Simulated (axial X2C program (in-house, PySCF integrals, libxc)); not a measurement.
# All-electron X2C curves of BeLi⁻

Aim: find the lowest determinant of BeLi⁻, scan the bond at several levels and fit the constants, once spin-free and once with spin–orbit coupling.

Program: an in-house X2C program for linear molecules on PySCF integrals. Level of theory: all-electron X2C, Be dyall-av3z, Li dyall-av3z. These are calculated values, not measurements.

## Step 1: Set-up

File task.json:

```json
{"zs": [4, 3], "q": -1, "bas": ["dyall-av3z", "dyall-av3z"], "levels": ["PBE0", "HF", "B97-3"], "cc": true, "r0": 2.35, "thr": -2.0, "nmax": 90, "npts": 10, "nst": 2, "ntry": 6}
```

Keys: zs atomic numbers; q charge; bas basis sets; levels methods (HF also brings MP2); cc coupled cluster on or off; r0 starting distance in Å; thr threshold in hartree for freezing inner shells (an s shell follows its p shell); nmax most natural virtual spinors; npts points asked for on the curve; nst determinants followed; ntry starts of the search.

Run with:

```
python so2c.py task.json out
```

Spin-free means the one-electron spin-free X2C Hamiltonian; two-component (2c) means X2C with spin–orbit coupling and atomic mean-field two-electron Coulomb and Gaunt terms. Basis: Be dyall-av3z contracted to [9s9p4d2f], Li dyall-av3z contracted to [9s9p3d]; Gaussian nuclei, density fitting. Masses: Be 9.012 u, Li 7.016 u.

Notation: σ, π±, δ± give the projection m of an orbital's angular momentum (0, ±1, ±2), α and β its spin, Λ and M_S the sums; ω is the projection of a spinor's total angular momentum and Ω the sum. Logs are in hartree.

The results follow Hamiltonian by Hamiltonian and level by level.

## Step 2: State search with PBE0

PBE0 moves the distance from 2.350 Å to 2.925 Å and compares determinants there.

Spin-free determinants:

```csv
ΔE (eV),state,open shells
0.00,"M_S = 0, Λ = 0",closed shell
0.14,"M_S = 1, Λ = 0",beyond closed shells: 2 × σα
0.28,"M_S = 1, Λ = 1","beyond closed shells: σα, π+α"
0.41,"M_S = 0, Λ = 1","beyond closed shells: σα, π+β"
1.28,"M_S = 1, Λ = 0","beyond closed shells: π+α, π-α"
3.78,"M_S = 1, Λ = 2","beyond closed shells: σα, δ+α"
3.85,"M_S = 0, Λ = 2","beyond closed shells: σα, δ+β"
```

Two-component determinants:

```
ΔE (eV)  state                                 open shells
   0.00  Ω = 0                                closed shell
   0.14  Ω = 1           excess of +ω over −ω: 2 × ω = 1/2
   0.28  Ω = 2      excess of +ω over −ω: ω = 1/2, ω = 3/2
   0.41  Ω = 1     excess of +ω over −ω: ω = -1/2, ω = 3/2
   2.10  Ω = 3  excess of +ω over −ω: 3 × ω = 1/2, ω = 3/2
   3.78  Ω = 3      excess of +ω over −ω: ω = 1/2, ω = 5/2
   3.85  Ω = 2     excess of +ω over −ω: ω = -1/2, ω = 5/2
```

## Step 3: PBE0, spin-free

State followed: M_S = 0, Λ = 0 (closed shell). The scan is laid around 2.925 Å, a first estimate of the minimum, and this SCF restarts from the orbitals of the search.

Output at 2.925 Å:

```text
spin-free X2C-1e  PBE0
basis functions 121  fitting functions 495  grid points 4364
iter        total energy     max residual
   1        -22.143023356     3.88e-05
   2        -22.143023458     2.47e-05
   3        -22.143023529     1.13e-05
   4        -22.143023535     7.00e-06
converged
one-electron -34.29625743  Coulomb 14.64319782  exact exchange -1.12876541  xc functional -3.53218195  nuclear repulsion 2.17098343
```

Along the bond, energies from the lowest point:

```csv
R (Å),E (eV),μ (D),HOMO (eV),LUMO (eV),iterations
2.545,0.0707,-3.97,0.52,1.32,22
2.662,0.0288,-4.00,0.51,1.34,18
2.749,0.0111,-4.06,0.49,1.34,17
2.837,0.0022,-4.12,0.48,1.35,17
2.925,0.0000,-4.22,0.46,1.36,4
3.027,0.0038,-4.35,0.45,1.37,17
3.130,0.0125,-4.49,0.43,1.37,15
3.261,0.0286,-4.71,0.41,1.38,16
3.422,0.0527,-5.02,0.39,1.39,16
3.656,0.0914,-5.52,0.37,1.40,16
```

Dipoles are positive if Li is the positive end and refer to the centre of mass.

Outer orbitals at the reference distance:

| symmetry | occupied | ε (eV) | atomic character |
| --- | --- | --- | --- |
| σα | yes | -2.61 | 70% Be s, 13% Li p, 12% Li s |
| σα | yes | 0.46 | 46% Be p, 38% Li s, 11% Li p |
| σα | no | 1.36 | 84% Li p, 13% Li s, 3% Be p |
| π-α | no | 1.39 | 100% Li p |
| π+α | no | 1.39 | 100% Li p |
| σα | no | 1.62 | 67% Li s, 17% Li p, 15% Be p |

PBE0 fields in the half plane through the axis: z from -2.4 to 5.1 Å across, distance from the axis 0.15 to 2.25 Å upwards; Be lies at z = 0 and Li at z = 2.925 Å; the ELF is damped to zero where the density is low.

log10 density (e/bohr³). Ten even steps from '0' (-3.62 ) to '9' (0.59 ):
```
00001111111111111111111110
00111122222111122222211111
01122222222222222222222111
11222333333332222222222211
12233344444333333322222221
12233444444443333333222221
12334445554444334565322221
22334457975444335896422222
```

ELF. Ten even steps from ' ' (0.01 ) to '@' (1.00 ):
```
  ..::--====--::..        ..::==**%%%%@@@@@@%%##**++
..--++**######++==--::..::::==**##%%@@@@@@@@@@@@%%##
--**%%%%@@@@%%%%##++++====++**##%%@@@@@@@@@@@@@@@@%%
**%%@@@@@@@@@@@@%%############%%%%####%%@@@@@@@@@@@@
##@@@@@@@@@@@@@@%%%%%%%%%%%%%%##--      ==@@@@@@@@@@
%%@@@@@@@@@@@@++..==%%@@@@@@%%--          ==@@@@@@@@
@@@@@@@@@@@@==      ==@@@@@@%%    %%@@==    %%@@@@@@
@@@@@@@@@@@@  ##@@##  @@@@@@##  ==@@@@@@    **@@@@@@
```

Re = 2.915 Å, ωe = 216.5 cm⁻¹, ωexe = 4.62 cm⁻¹, Be = 0.5029 cm⁻¹, De = 0.484 eV, μ = -4.21 D.

## Step 4: HF, spin-free

The SCF at the reference distance of 2.925 Å:

```text
spin-free X2C-1e  HF
basis functions 121  fitting functions 495  grid points 4364
iter        total energy     max residual
   1        -21.997137798     7.14e-02
   2        -22.001813767     3.37e-03
   3        -22.002182666     3.80e-03
   4        -22.002260511     1.25e-03
   5        -22.002286061     2.80e-04
   6        -22.002293114     4.13e-04
   7        -22.002296138     1.64e-04
   8        -22.002297017     4.62e-05
   9        -22.002297298     5.35e-05
  10        -22.002297358     2.37e-05
  11        -22.002297371     7.31e-06
  12        -22.002297374     5.44e-06
  13        -22.002297376     3.94e-06
  14        -22.002297376     1.18e-06
converged
one-electron -34.15248197  Coulomb 14.49665798  exact exchange -4.51745682  xc functional 0.00000000  nuclear repulsion 2.17098343
```

No constants are quoted: the lowest point is the long end of the scan.

## Step 5: B97-3, spin-free

Output at 2.925 Å:

```text
spin-free X2C-1e  B97-3
basis functions 121  fitting functions 495  grid points 4364
iter        total energy     max residual
   1        -22.191046726     1.78e-02
   2        -22.191333224     7.74e-04
   3        -22.191355861     2.25e-03
   4        -22.191365172     3.13e-04
   5        -22.191366177     1.14e-04
   6        -22.191366828     2.08e-04
   7        -22.191367054     6.96e-05
   8        -22.191367140     1.33e-05
   9        -22.191367150     1.40e-05
  10        -22.191367151     2.16e-06
converged
one-electron -34.31064456  Coulomb 14.66264851  exact exchange -1.21708404  xc functional -3.49727049  nuclear repulsion 2.17098343
```

Re = 2.913 Å, ωe = 214.0 cm⁻¹, ωexe = 4.05 cm⁻¹, Be = 0.5036 cm⁻¹, De = 0.439 eV, μ = -4.39 D.

## Step 6: Correlated methods, spin-free

Correlated methods: 4 electrons correlated (frozen shells, counted by type: Be 1 s; Li 1 s), 200 virtual spinors in MP2, 88 natural virtuals in coupled cluster.

Output of the correlated part at 2.925 Å:

```text
correlated 4  virtual 200  natural virtual 88  E(MP2) -0.058394377  MP2 remainder -0.001195871
iter   CCSD correlation   residual
   1     -0.069364384   2.09e-01
   2     -0.078311106   1.19e-01
   3     -0.080693114   5.24e-02
   4     -0.081468785   2.58e-02
   5     -0.081579618   1.05e-02
   6     -0.081512621   4.74e-03
   7     -0.081523286   2.37e-03
   8     -0.081529115   1.03e-03
   9     -0.081527836   3.88e-04
  10     -0.081528041   1.37e-04
  11     -0.081528631   6.13e-05
  12     -0.081529353   2.52e-05
  13     -0.081529526   1.03e-05
  14     -0.081529602   5.11e-06
  15     -0.081529619   2.59e-06
(T) -0.004442991  T1 0.0976  D1 0.1356  max T2 0.152
```

T1 in the output is the amplitude norm over the root of the electron number; divide by √2 for the Lee–Taylor value.

MP2: Re = 2.961 Å, ωe = 196.4 cm⁻¹, Be = 0.4873 cm⁻¹, De = 0.282 eV.

CCSD: Re = 2.981 Å, ωe = 182.6 cm⁻¹, ωexe = 6.6 cm⁻¹, Be = 0.481 cm⁻¹, De = 0.218 eV. T1 at Re = 0.068 (Lee–Taylor, the printed value over √2).

CCSD(T): Re = 2.880 Å, ωe = 219.9 cm⁻¹, ωexe = 5.21 cm⁻¹, Be = 0.5153 cm⁻¹, De = 0.339 eV. T1 at Re = 0.070 (Lee–Taylor, the printed value over √2).

## Step 7: A higher determinant, spin-free

State: M_S = 1, Λ = 0 (beyond closed shells: 2 × σα).

Output at the reference distance:

```text
spin-free X2C-1e  PBE0
basis functions 121  fitting functions 495  grid points 4364
iter        total energy     max residual
   1        -22.138027204     4.45e-05
   2        -22.138027276     3.50e-05
   3        -22.138027325     1.41e-05
   4        -22.138027331     7.34e-06
converged
one-electron -34.19218862  Coulomb 14.55890898  exact exchange -1.13787143  xc functional -3.53785969  nuclear repulsion 2.17098343
```

```csv
R (Å),E above the lowest PBE0 point (eV)
2.545,0.092
2.662,0.087
2.749,0.096
2.837,0.113
2.925,0.136
3.027,0.167
3.130,0.201
3.261,0.247
3.422,0.304
```

Re = 2.627 Å, ωe = 325 cm⁻¹, Be = 0.6191 cm⁻¹, μ = -8.05 D. Te = 0.09 eV.

## Step 8: The spin-free curves together

Energy (eV) of the followed determinant, spin-free, from each level's lowest point:

```csv
R (Å),PBE0,HF,MP2,CCSD,CCSD(T),B97-3
2.545,0.071,0.228,0.081,n/a,n/a,0.068
2.662,0.029,0.159,0.036,0.036,0.021,0.028
2.749,0.011,0.120,0.016,0.017,0.006,0.011
2.837,0.002,0.091,0.005,0.005,0.000,0.002
2.925,0.000,0.068,0.000,0.000,0.000,0.000
3.027,0.004,0.048,0.001,0.000,0.006,0.004
3.130,0.013,0.034,0.006,0.004,0.016,0.012
3.261,0.029,0.020,0.017,0.013,0.033,0.028
3.422,0.053,0.009,0.035,n/a,n/a,0.052
3.656,0.091,0.000,0.063,n/a,n/a,0.090
```

## Step 9: PBE0, 2c

State followed: Ω = 0 (closed shell). The scan is laid around 2.925 Å, a first estimate of the minimum, and this SCF restarts from the orbitals of the search.

Output at 2.925 Å:

```text
two-component X2C + atomic mean field  PBE0
basis functions 121  fitting functions 495  grid points 4364
iter        total energy     max residual
   1        -22.142536253     2.30e-05
   2        -22.142536292     1.65e-05
   3        -22.142536324     1.02e-05
   4        -22.142536329     5.08e-06
converged
one-electron -34.29509350  Coulomb 14.64286848  exact exchange -1.12873045  xc functional -3.53207801  nuclear repulsion 2.17098343  atomic mean-field constant -0.00048627
```

Along the bond, energies from the lowest point:

```csv
R (Å),E (eV),μ (D),HOMO (eV),LUMO (eV),iterations
2.545,0.0707,-3.96,0.52,1.32,22
2.662,0.0288,-4.00,0.51,1.34,18
2.749,0.0111,-4.06,0.49,1.34,17
2.837,0.0022,-4.13,0.48,1.35,17
2.925,0.0000,-4.22,0.46,1.36,4
3.027,0.0038,-4.35,0.45,1.37,17
3.130,0.0125,-4.49,0.43,1.37,15
3.261,0.0286,-4.71,0.41,1.38,16
3.422,0.0527,-5.02,0.39,1.39,16
3.656,0.0913,-5.52,0.37,1.40,16
```

Dipoles are positive if Li is the positive end and refer to the centre of mass.

Outer spinors at the reference distance:

| ω | occupied | ε (eV) | atomic character | λ mixture |
| --- | --- | --- | --- | --- |
| 1/2 | yes | -2.61 | 70% Be s, 13% Li p, 12% Li s | 100% σ |
| 1/2 | yes | 0.46 | 46% Be p, 38% Li s, 11% Li p | 100% σ |
| 1/2 | no | 1.36 | 84% Li p, 13% Li s, 3% Be p | 100% σ |
| 3/2 | no | 1.39 | 100% Li p | 100% π |
| 1/2 | no | 1.39 | 100% Li p | 100% π |
| 1/2 | no | 1.62 | 67% Li s, 17% Li p, 15% Be p | 100% σ |

PBE0 fields in the half plane through the axis: z from -2.4 to 5.1 Å across, distance from the axis 0.15 to 2.25 Å upwards; Be lies at z = 0 and Li at z = 2.925 Å; the ELF is damped to zero where the density is low.

log10 density (e/bohr³). Ten even steps from ' ' (-3.62 ) to '@' (0.59 ):
```
        ..........................................  
    ........::::::::::........::::::::::::..........
  ....::::::::::::::::::::::::::::::::::::::::......
....::::::----------------::::::::::::::::::::::....
..::::------==========--------------::::::::::::::..
..::::----================--------------::::::::::..
..::----======++++++========----==++**++--::::::::..
::::----====++##@@##++======----++%%@@**==::::::::::
```

ELF. Ten even steps from ' ' (0.01 ) to '@' (1.00 ):
```
  ..::--====--::..        ..::==**%%%%@@@@@@%%##**++
..--++**######++==--::..::::==**##%%@@@@@@@@@@@@%%##
--**%%%%@@@@%%%%##++++====++**##%%@@@@@@@@@@@@@@@@%%
**%%@@@@@@@@@@@@%%############%%%%####%%@@@@@@@@@@@@
##@@@@@@@@@@@@@@%%%%%%%%%%%%%%##--      ==@@@@@@@@@@
%%@@@@@@@@@@@@++..==%%@@@@@@%%--          ==@@@@@@@@
@@@@@@@@@@@@==      ==@@@@@@%%    %%@@==    %%@@@@@@
@@@@@@@@@@@@  ##@@##  @@@@@@##  ==@@@@@@    **@@@@@@
```

Re = 2.915 Å, ωe = 216.5 cm⁻¹, ωexe = 4.63 cm⁻¹, Be = 0.5029 cm⁻¹, De = 0.484 eV, μ = -4.21 D.

## Step 10: HF, 2c

Output at 2.925 Å:

```text
two-component X2C + atomic mean field  HF
basis functions 121  fitting functions 495  grid points 4364
iter        total energy     max residual
   1        -21.996649675     7.14e-02
   2        -22.001325900     3.37e-03
   3        -22.001694779     3.80e-03
   4        -22.001772657     1.25e-03
   5        -22.001798245     2.80e-04
   6        -22.001805314     4.14e-04
   7        -22.001808344     1.64e-04
   8        -22.001809224     4.62e-05
   9        -22.001809506     5.37e-05
  10        -22.001809566     2.38e-05
  11        -22.001809579     7.31e-06
  12        -22.001809582     5.46e-06
  13        -22.001809584     3.95e-06
  14        -22.001809584     1.17e-06
converged
one-electron -34.15129055  Coulomb 14.49629823  exact exchange -4.51731442  xc functional 0.00000000  nuclear repulsion 2.17098343  atomic mean-field constant -0.00048627
```

No constants are quoted: the lowest point is the long end of the scan.

## Step 11: B97-3, 2c

Output at 2.925 Å:

```text
two-component X2C + atomic mean field  B97-3
basis functions 121  fitting functions 495  grid points 4364
iter        total energy     max residual
   1        -22.190558221     1.78e-02
   2        -22.190844738     7.72e-04
   3        -22.190867375     2.25e-03
   4        -22.190876685     3.14e-04
   5        -22.190877698     1.15e-04
   6        -22.190878356     2.09e-04
   7        -22.190878582     6.99e-05
   8        -22.190878668     1.32e-05
   9        -22.190878678     1.39e-05
  10        -22.190878679     2.14e-06
converged
one-electron -34.30944038  Coulomb 14.66227518  exact exchange -1.21704556  xc functional -3.49716507  nuclear repulsion 2.17098343  atomic mean-field constant -0.00048627
```

Re = 2.913 Å, ωe = 214.0 cm⁻¹, ωexe = 4.05 cm⁻¹, Be = 0.5036 cm⁻¹, De = 0.439 eV, μ = -4.40 D.

## Step 12: Correlated methods, 2c

Correlated methods: 4 electrons correlated (frozen shells, counted by type: Be 1 s; Li 1 s), 200 virtual spinors in MP2, 88 natural virtuals in coupled cluster.

Output of the correlated part at 2.925 Å:

```text
correlated 4  virtual 200  natural virtual 88  E(MP2) -0.058393790  MP2 remainder -0.001195661
iter   CCSD correlation   residual
   1     -0.069363655   2.09e-01
   2     -0.078310063   1.19e-01
   3     -0.080691924   5.24e-02
   4     -0.081467567   2.58e-02
   5     -0.081578367   1.05e-02
   6     -0.081511376   4.74e-03
   7     -0.081522035   2.37e-03
   8     -0.081527863   1.03e-03
   9     -0.081526584   3.87e-04
  10     -0.081526789   1.37e-04
  11     -0.081527377   6.13e-05
  12     -0.081528100   2.52e-05
  13     -0.081528272   1.03e-05
  14     -0.081528349   5.10e-06
  15     -0.081528365   2.59e-06
(T) -0.004442882  T1 0.0976  D1 0.1356  max T2 0.152
```

MP2: Re = 2.961 Å, ωe = 196.4 cm⁻¹, Be = 0.4873 cm⁻¹, De = 0.282 eV.

CCSD: Re = 2.981 Å, ωe = 182.6 cm⁻¹, ωexe = 6.6 cm⁻¹, Be = 0.481 cm⁻¹, De = 0.218 eV. T1 at Re = 0.068 (Lee–Taylor, the printed value over √2).

CCSD(T): Re = 2.880 Å, ωe = 219.8 cm⁻¹, ωexe = 5.16 cm⁻¹, Be = 0.5153 cm⁻¹, De = 0.339 eV. T1 at Re = 0.070 (Lee–Taylor, the printed value over √2).

## Step 13: A higher determinant, 2c

State: Ω = 1 (excess of +ω over −ω: 2 × ω = 1/2).

Output at the reference distance:

```text
two-component X2C + atomic mean field  PBE0
basis functions 121  fitting functions 495  grid points 4364
iter        total energy     max residual
   1        -22.137538967     3.52e-05
   2        -22.137538998     2.70e-05
   3        -22.137539026     1.16e-05
   4        -22.137539028     4.03e-06
converged
one-electron -34.19100063  Coulomb 14.55855428  exact exchange -1.13783594  xc functional -3.53775389  nuclear repulsion 2.17098343  atomic mean-field constant -0.00048627
```

```csv
R (Å),E above the lowest PBE0 point (eV)
2.545,0.092
2.662,0.087
2.749,0.096
2.837,0.113
2.925,0.136
3.027,0.167
3.130,0.201
3.261,0.247
3.422,0.304
```

Re = 2.627 Å, ωe = 325 cm⁻¹, Be = 0.619 cm⁻¹, μ = -8.06 D. Te = 0.09 eV.

## Step 14: The 2c curves together

Energy (eV) of the followed determinant, 2c, from each level's lowest point:

```csv
R (Å),PBE0,HF,MP2,CCSD,CCSD(T),B97-3
2.545,0.071,0.228,0.081,n/a,n/a,0.068
2.662,0.029,0.159,0.036,0.036,0.021,0.028
2.749,0.011,0.121,0.016,0.017,0.006,0.011
2.837,0.002,0.091,0.005,0.005,0.000,0.002
2.925,0.000,0.068,0.000,0.000,0.000,0.000
3.027,0.004,0.048,0.001,0.000,0.006,0.004
3.130,0.013,0.034,0.006,0.004,0.016,0.012
3.261,0.029,0.020,0.017,0.013,0.033,0.028
3.422,0.053,0.009,0.035,n/a,n/a,0.052
3.656,0.091,0.000,0.063,n/a,n/a,0.090
```

Time for the job: 52 s (1 thread of AMD EPYC 7B13 (Zen 3), shared host); peak memory 0.34 GiB.

## Step 15: Results

Lowest determinant that the search found at its distance, spin-free: M_S = 0, Λ = 0 (closed shell).

Lowest determinant that the search found at its distance, 2c: Ω = 0 (closed shell).

```
Hamiltonian    level  Re (Å)  ωe (cm⁻¹)  De (eV)
  spin-free     PBE0   2.915      216.5    0.484
  spin-free      MP2   2.961      196.4    0.282
  spin-free     CCSD   2.981      182.6    0.218
  spin-free  CCSD(T)   2.880      219.9    0.339
  spin-free    B97-3   2.913      214.0    0.439
         2c     PBE0   2.915      216.5    0.484
         2c      MP2   2.961      196.4    0.282
         2c     CCSD   2.981      182.6    0.218
         2c  CCSD(T)   2.880      219.8    0.339
         2c    B97-3   2.913      214.0    0.439
```

No constants: spin-free HF (the lowest point is the long end of the scan); 2c HF (the lowest point is the long end of the scan).

Time per point (s) on 1 thread of AMD EPYC 7B13 (Zen 3), shared host (2c runs; CCSD comes with the CCSD(T) run); the times are rough: PBE0 0.25, MP2 0.1, CCSD(T) 0.92, B97-3 0.28.

In words: At CCSD(T), going from spin-free to two-component changes Re by 0 mÅ, ωe by 0.0 %, which is small (part of it comes from the scalar share of the two-electron terms). De moves by 0.00 eV; both De rest on single-determinant atoms, which can miss part of an open shell's spin–orbit lowering. The highest occupied level is positive at the mean-field levels quoted, but negative in the Hartree–Fock runs, so self-interaction plays a part.

De refers to Be + Li-, each in the lowest determinant found, which need not be this curve's own limit. Each curve is one determinant whose occupation by symmetry is held fixed; it was picked as the lowest of a PBE0 search that is not exhaustive. Closed shells are restricted here (equal orbitals for both partners), which fails at long range if the bond breaks into open shells. De is counted from the lowest determinant-based energies of the atoms at the same level, without counterpoise correction. CCSD and (T) use frozen natural virtuals with an MP2 correction for the truncation. T1 at Re is 0.070 (Lee–Taylor), above the customary mark of 0.02.
